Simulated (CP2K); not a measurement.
# B2O2 (diboron dioxide): PM6

Aim: the vertical electron affinity of B2O2 (diboron dioxide) at PM6, from 2 runs. 

The results are computed with CP2K 2026.2.

2 further runs of the same task are left out: 2 set aside as unsound or not needed.

**1. The structure to begin with**

B2O2 has 4 atoms, charge 0, and is taken as a singlet. As SMILES, `O=BB=O`. Geometry: relaxed at PBE0-D4/def2-TZVP.

Bond lengths: O1–B2 1.197 Å, B2–B3 1.640 Å, B3–O4 1.197 Å. Angles: O1–B2–B3 180.0°, B2–B3–O4 180.0°.

**2. A single-point energy at PM6**

File molecule.xyz:

```xyz
4

O     -0.743090     0.459760     1.817650
B     -0.302300     0.187070     0.739120
B      0.302150    -0.186920    -0.739220
O      0.743230    -0.459920    -1.817550
```

File qs.inp:

```
&GLOBAL
  PROJECT qs
  RUN_TYPE ENERGY
  PRINT_LEVEL MEDIUM
&END GLOBAL
&FORCE_EVAL
  METHOD QS
  &DFT
    &QS
      METHOD PM6
      EPS_DEFAULT 1.0E-10
      &SE
        &COULOMB
          CUTOFF [angstrom] 50
          RC_RANGE [angstrom] 0
        &END COULOMB
        &EXCHANGE
          CUTOFF [angstrom] 50
          RC_RANGE [angstrom] 0
        &END EXCHANGE
      &END SE
    &END QS
    # isolated system
    &POISSON
      PERIODIC NONE
      POISSON_SOLVER ANALYTIC
    &END POISSON
    # SCF settings
    &SCF
      SCF_GUESS ATOMIC
      EPS_SCF 1.0E-07
      MAX_SCF 150
      ADDED_MOS 2
      &DIAGONALIZATION
        ALGORITHM STANDARD
      &END DIAGONALIZATION
      &MIXING
        METHOD DIRECT_P_MIXING
        ALPHA 0.4
      &END MIXING
    &END SCF
    &PRINT
      &MOMENTS
        PERIODIC F
        REFERENCE COM
        MAX_MOMENT 1
      &END MOMENTS
      &MO ON
        ENERGIES T
        OCCUPATION_NUMBERS T
        NDIGITS 6
        &EACH
          QS_SCF 0
        &END EACH
        ADD_LAST NUMERIC
      &END MO
      &HIRSHFELD OFF
      &END HIRSHFELD
    &END PRINT
  &END DFT
  # structure
  &SUBSYS
    &CELL
      ABC 9.5 8.9 11.6
      PERIODIC NONE
    &END CELL
    &TOPOLOGY
      COORD_FILE_NAME molecule.xyz
      COORD_FILE_FORMAT XYZ
      &CENTER_COORDINATES
      &END CENTER_COORDINATES
    &END TOPOLOGY
  &END SUBSYS
&END FORCE_EVAL
```

The run is started by

```bash
$ OMP_NUM_THREADS=1 cp2k.psmp qs.inp > qs.out
```

The program printed:

```text
CP2K| version string:                                       CP2K version 2026.2
[...]
 GLOBAL| Method name                                                        CP2K
[...]
 GLOBAL| Run type                                                         ENERGY
[...]
                             - Atoms:                                          4
[...]
                             - Spherical basis functions:                     16
[...]
 Number of electrons:                                                         18
[...]
     1 P_Mix/Diag. 0.40E+00    0.0     0.64517162       -21.6845290151 -2.17E+01
[...]
    14 DIIS/Diag.  0.57E-07    0.0     0.00000007       -25.5401136615 -5.51E-12
  *** SCF run converged in    14 steps ***
  Core-core repulsion energy [eV]:                            634.48635242881699
  Core Hamiltonian energy [eV]:                             -1153.14259877776135
  Two-electron integral energy [eV]:                         -352.65118046930826
  Electronic energy [eV]:                                   -1329.46818901241545
  Total energy [eV]:                                         -694.98183658359847
  Atomic reference energy [eV]:                               690.26226591764532
  Heat of formation [kcal/mol]:                              -108.83589371128845
[...]
 SE_DIPOLE| Moment [Debye]          0.00057163      -0.00061271       0.00040574
 SE_DIPOLE| Derivative [a.u.]       0.00000000       0.00000000       0.00000000
 ENERGY| Total FORCE_EVAL ( QS ) energy [hartree]            -25.540113661516333
[...]
```

Wall time 0.22 s (1 thread of Arm Neoverse V2, shared host).

**3. The doublet anion**

molecule.xyz is that of step 2.

File calc.inp:

```
&GLOBAL
  PROJECT calc
  RUN_TYPE ENERGY
  PRINT_LEVEL MEDIUM
&END GLOBAL
&FORCE_EVAL
  METHOD QS
  &DFT
    CHARGE -1
    MULTIPLICITY 2
    UNRESTRICTED_KOHN_SHAM T
    &QS
      METHOD PM6
      EPS_DEFAULT 1.0E-10
      &SE
        &COULOMB
          CUTOFF [angstrom] 50
          RC_RANGE [angstrom] 0
        &END COULOMB
        &EXCHANGE
          CUTOFF [angstrom] 50
          RC_RANGE [angstrom] 0
        &END EXCHANGE
      &END SE
    &END QS
    &POISSON
      PERIODIC NONE
      POISSON_SOLVER ANALYTIC
    &END POISSON
    &SCF
      SCF_GUESS ATOMIC
      EPS_SCF 1.0E-07
      MAX_SCF 150
      ADDED_MOS 2
      &DIAGONALIZATION
        ALGORITHM STANDARD
      &END DIAGONALIZATION
      &MIXING
        METHOD DIRECT_P_MIXING
        ALPHA 0.4
      &END MIXING
    &END SCF
    ! extra output
    &PRINT
      &MOMENTS
        PERIODIC F
        REFERENCE COM
        MAX_MOMENT 1
      &END MOMENTS
      &MO ON
        ENERGIES T
        OCCUPATION_NUMBERS T
        NDIGITS 6
        &EACH
          QS_SCF 0
        &END EACH
        ADD_LAST NUMERIC
      &END MO
      &HIRSHFELD OFF
      &END HIRSHFELD
    &END PRINT
  &END DFT
  &SUBSYS
    ! vacuum box
    &CELL
      ABC 9.5 8.9 11.6
      PERIODIC NONE
    &END CELL
    &TOPOLOGY
      COORD_FILE_NAME molecule.xyz
      COORD_FILE_FORMAT XYZ
      &CENTER_COORDINATES
      &END CENTER_COORDINATES
    &END TOPOLOGY
  &END SUBSYS
&END FORCE_EVAL
```

The run is started by

```bash
$ OMP_NUM_THREADS=1 cp2k.psmp calc.inp > calc.out
```

The program printed:

```text
CP2K| version string:                                       CP2K version 2026.2
[...]
 GLOBAL| Method name                                                        CP2K
[...]
 GLOBAL| Run type                                                         ENERGY
[...]
                             - Atoms:                                          4
[...]
                             - Spherical basis functions:                     16
[...]
 Number of electrons:                                                         10
[...]
     1 P_Mix/Diag. 0.40E+00    0.0     0.49691349       -21.9489921074 -2.19E+01
[...]
    21 DIIS/Diag.  0.33E-07    0.0     0.00000010       -25.5759501866  6.04E-14
  *** SCF run converged in    21 steps ***
  Core-core repulsion energy [eV]:                            634.48635242881699
  Core Hamiltonian energy [eV]:                             -1187.90473744040764
  Two-electron integral energy [eV]:                         -285.07722602559608
  Electronic energy [eV]:                                   -1330.44335045320554
  Total energy [eV]:                                         -695.95699802438878
  Atomic reference energy [eV]:                               690.26226591764532
  Heat of formation [kcal/mol]:                              -131.32365254215739
[...]
 SE_DIPOLE| Moment [Debye]         -0.00000171      -0.00000100       0.00001856
 SE_DIPOLE| Derivative [a.u.]       0.00000000       0.00000000       0.00000000
 ENERGY| Total FORCE_EVAL ( QS ) energy [hartree]            -25.575950186624016
[...]
```

Wall time 0.24 s (1 thread of Arm Neoverse V2, shared host).

**4. What came out**

At PM6:

```
                                         quantity            value
                       singlet B2O2: total energy     -25.54011 Eh
                      singlet B2O2: dipole moment           0.00 D
                        singlet B2O2: HOMO energy        -12.69 eV
                        singlet B2O2: LUMO energy         -0.88 eV
                      singlet B2O2: HOMO–LUMO gap         11.82 eV
                  singlet B2O2: heat of formation  -108.8 kcal/mol
                      doublet anion: total energy     -25.57595 Eh
doublet anion: HOMO energy (highest over α and β)         -1.08 eV
 doublet anion: LUMO energy (lowest over α and β)          6.21 eV
                 doublet anion: heat of formation  -131.3 kcal/mol
vertical electron affinity (to the doublet anion)         0.975 eV
```

At fixed nuclei the extra electron is bound by 0.98 eV (94.1 kJ/mol). A minimal valence basis can't be trusted even for the sign of an electron affinity.
